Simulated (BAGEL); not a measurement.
# [AlCl4]− (SMILES [Cl][Al-]([Cl])([Cl])[Cl]) at HF/6-31G(d) (density fitting with qzvpp-jkfit, spherical functions)

Aim: the energy change on altering one bond length of [AlCl4]− at HF/6-31G* (density fitting with qzvpp-jkfit, spherical functions), from 2 runs. 

Program for the calculation: BAGEL 1.2.2.

6 further runs of the same task are left out: 6 that didn't finish.

### Step 1. The system as given

[AlCl4]− has 5 atoms, charge -1, and is taken as a singlet. As SMILES, `[Cl][Al-]([Cl])([Cl])[Cl]`. Geometry: relaxed at PBE0-D4/def2-TZVPD.

Bond lengths: Cl1–Al2 2.155 Å, Al2–Cl3 2.155 Å, Al2–Cl4 2.155 Å, Al2–Cl5 2.155 Å. Angles: Cl1–Al2–Cl3 109.5°, Cl1–Al2–Cl4 109.5°, Cl1–Al2–Cl5 109.5°, Cl3–Al2–Cl4 109.5°, Cl3–Al2–Cl5 109.5°, Cl4–Al2–Cl5 109.5°.

### Step 2. The energy at HF/6-31G(d) (density fitting with qzvpp-jkfit, spherical functions)

File input.json:

```json
{ "bagel" : [

{
  "title" : "molecule",
  "basis" : "6-31gs.json",
  "df_basis" : "qzvpp-jkfit",
  "angstrom" : true,
  "geometry" : [
    { "atom" : "Cl", "xyz" : [   -0.994100,   -0.096200,    1.909900 ] },
    { "atom" : "Al", "xyz" : [    0.000000,    0.000000,    0.000000 ] },
    { "atom" : "Cl", "xyz" : [    1.675400,   -1.355800,   -0.006900 ] },
    { "atom" : "Cl", "xyz" : [   -1.381400,   -0.557100,   -1.557800 ] },
    { "atom" : "Cl", "xyz" : [    0.700000,    2.009000,   -0.345200 ] }
  ]
},
{ "title" : "hf", "charge" : -1 },
{ "title" : "print", "file" : "orbitals.molden", "orbitals" : true }

]}
```

The basis set 6-31G* is read from a file made from the Basis Set Exchange's data (not shown).

The run is started by

```
$ BAGEL_NUM_THREADS=1 BAGEL input.json > input.out
```

Log:

```text
* using 1 threads per process

  ===============================================================
  ===============================================================

  *** Geometry ***

  { "atom" : "Cl", "xyz" : [     -1.878577,     -0.181792,      3.609188 ] },
  { "atom" : "Al", "xyz" : [      0.000000,      0.000000,      0.000000 ] },
  { "atom" : "Cl", "xyz" : [      3.166047,     -2.562091,     -0.013039 ] },
  { "atom" : "Cl", "xyz" : [     -2.610468,     -1.052766,     -2.943815 ] },
  { "atom" : "Cl", "xyz" : [      1.322808,      3.796460,     -0.652333 ] },

  Number of auxiliary basis functions:      640

  Since a DF basis is specified, we compute 2- and 3-index integrals:
    o Being stored without compression. Storage requirement is 0.041 GB

  Number of basis functions:       90
  Number of electrons      :       81

    * METHOD: MOLECULE                             0.46

  *** RHF ***

  === Nuclear Repulsion ===
   477.7563886433

      * DIIS with orbital gradients will be used.

  === RHF iteration (6-31gs.json) ===
      0      -2080.14656325          0.00597436           0.19
      1      -2080.21648194          0.00218725           0.18
      2      -2080.22318074          0.00051188           0.18
      3      -2080.22357102          0.00013282           0.18
      4      -2080.22359073          0.00001582           0.18
      5      -2080.22359118          0.00000230           0.18
      6      -2080.22359119          0.00000037           0.18
      7      -2080.22359119          0.00000007           0.18
      8      -2080.22359119          0.00000003           0.18
      9      -2080.22359119          0.00000000           0.18
    * SCF iteration converged.

    * Permanent dipole moment:
           (   -0.000092,    -0.000066,    -0.000037) a.u.

    * METHOD: HF                                   2.09

    * METHOD: PRINT                                0.02

  ===============================================================
```

Run time: 2.7 s. Hardware: 1 thread of Arm Neoverse V1, shared host; peak memory 0.18 GiB.

### Step 3. The distorted shape

File job.json:

```json
{ "bagel": [

{
  "title": "molecule",
  "basis": "6-31gs.json",
  "df_basis": "qzvpp-jkfit",
  "angstrom": true,
  "geometry": [
    { "atom": "Cl", "xyz": [      -3.004578,       1.530758,       1.918180 ] },
    { "atom": "Al", "xyz": [      -2.010478,       1.626958,       0.008280 ] },
    { "atom": "Cl", "xyz": [       1.675400,      -1.355800,      -0.006900 ] },
    { "atom": "Cl", "xyz": [      -3.391878,       1.069858,      -1.549520 ] },
    { "atom": "Cl", "xyz": [      -1.310478,       3.635958,      -0.336920 ] }
  ]
},

{
  "title": "hf",
  "charge": -1
},

{
  "title": "print",
  "file": "orbitals.molden",
  "orbitals": true
}

]}
```

The basis set 6-31G* is read from a file made from the Basis Set Exchange's data (not shown).

The run is started by

```
$ BAGEL_NUM_THREADS=1 BAGEL job.json > job.out
```

Log:

```text
* using 1 threads per process

  ===============================================================
  ===============================================================

  *** Geometry ***

  { "atom" : "Cl", "xyz" : [     -5.677830,      2.892713,      3.624835 ] },
  { "atom" : "Al", "xyz" : [     -3.799253,      3.074505,      0.015647 ] },
  { "atom" : "Cl", "xyz" : [      3.166047,     -2.562091,     -0.013039 ] },
  { "atom" : "Cl", "xyz" : [     -6.409720,      2.021739,     -2.928168 ] },
  { "atom" : "Cl", "xyz" : [     -2.476445,      6.870965,     -0.636687 ] },

  Number of auxiliary basis functions:      640

  Since a DF basis is specified, we compute 2- and 3-index integrals:
    o Being stored without compression. Storage requirement is 0.041 GB

  Number of basis functions:       90
  Number of electrons      :       81

    * METHOD: MOLECULE                             0.45

  *** RHF ***

  === Nuclear Repulsion ===
   396.5543111015

      * DIIS with orbital gradients will be used.

  === RHF iteration (6-31gs.json) ===
      0      -2079.96896843          0.00748192           0.20
      1      -2080.07490855          0.00316377           0.19
      2      -2080.09005195          0.00055937           0.19
      3      -2080.09057581          0.00012909           0.18
      4      -2080.09061087          0.00002524           0.19
      5      -2080.09061283          0.00000731           0.18
      6      -2080.09061309          0.00000241           0.18
      7      -2080.09061312          0.00000090           0.19
      8      -2080.09061312          0.00000025           0.19
      9      -2080.09061312          0.00000010           0.19
     10      -2080.09061312          0.00000003           0.19
     11      -2080.09061312          0.00000001           0.19
    * SCF iteration converged.

    * Permanent dipole moment:
           (    4.343698,    -3.515190,    -0.017928) a.u.

    * METHOD: HF                                   2.56

    * METHOD: PRINT                                0.02

  ===============================================================
```

Run time: 3.3 s. Hardware: 1 thread of Arm Neoverse V1, shared host; peak memory 0.18 GiB.

### Step 4. Outcome

Level: HF/6-31G* (density fitting with qzvpp-jkfit, spherical functions).

| quantity | value |
| --- | --- |
| first shape: total energy | -2080.22359 Eh |
| first shape: HOMO energy | -7.68 eV |
| first shape: LUMO energy | 8.06 eV |
| first shape: HOMO–LUMO gap (to an unbound level, set by the basis) | 15.73 eV |
| distorted shape: total energy | -2080.09061 Eh |
| distorted shape: HOMO energy | -4.49 eV |
| distorted shape: LUMO energy | 2.16 eV |
| distorted shape: HOMO–LUMO gap (to an unbound level, set by the basis) | 6.65 eV |
| energy change with the Al2–Cl3 bond stretched from 2.155 to 4.742 Å | 3.619 eV |

What this shows: With the Al2–Cl3 bond stretched from 2.155 to 4.742 Å the energy rises by 3.62 eV (83 kcal/mol). The first shape isn't relaxed at this level, so the change isn't measured from a minimum.
